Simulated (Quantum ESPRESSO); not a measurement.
Runs of Quantum ESPRESSO 7.5 on ZrSc2F. It takes space group P-6m2 (No. 187, hexagonal). Conventional cell: a = 3.862 Å, b = 3.862 Å, c = 4.891 Å, α = 90.00°, β = 90.00°, γ = 120.00°. Zr (site symmetry -6m2) has 6 Sc at 2.54 Å as nearest neighbours. Sc (site symmetry 3m) has 2 Sc at 2.44 to 2.45 Å and 3 F at 2.54 Å and 3 Zr at 2.54 Å as nearest neighbours. Around F (site symmetry -6m2) lie 6 Sc at 2.54 Å. The cell was built by a generator and needn't be a form met in nature.

```tsv
task	level	potentials or basis	cutoff (eV)	smearing	gap on the mesh (eV)	pressure (GPa)	largest force (eV/Å)
single point	PBE	SSSP 1.3 efficiency PBE	816	fermi-dirac 0.05 eV	none	28.9	3.84
real-space fields	PBEsol+D3(BJ)	GBRV 1.5 PBEsol	612	gaussian 0.2 eV	none	20.7	(a)
single point	PBE+D3	SSSP 1.3 efficiency PBE	816	fermi-dirac 0.05 eV	none	26.5	3.79
band structure	PBE+D3(BJ)	GBRV 1.5 LDA	612	fermi-dirac 0.05 eV	none	24.2	(b)
```

Alike in all rows: no spin polarisation; cell as given; k mesh 8 × 8 × 6.

Fill in the values left out.

(a) 3.73; (b) 3.83.

Caveats: an odd number of electrons without spin polarisation forces a metal; a magnetic or distorted state may lie lower; so large a pressure means that the cell lies far from this level's equilibrium, or that cutoff or potentials fall short (some runs); pairwise dispersion overbinds metals, which lowers pressure and volume (some runs); the pressure on the cell as given is tens of GPa (some runs); the potentials were made for another functional, which shifts forces and pressure (some runs).

A k mesh can miss the band edges, and the runs leave out spin-orbit coupling on Zr.

A gap of «none» marks a metal or a gap under the smearing width.

Cost: 4 timed runs behind this (inputs of 4 atoms) took 43 to 70 s of wall time each, on one thread of Intel Xeon Platinum 8488C (Sapphire Rapids). Of these: PBE single point, 54 s; PBE+D3 single point, 55 s. This isn't a like-for-like benchmark. The hosts were shared, so the times are rough.
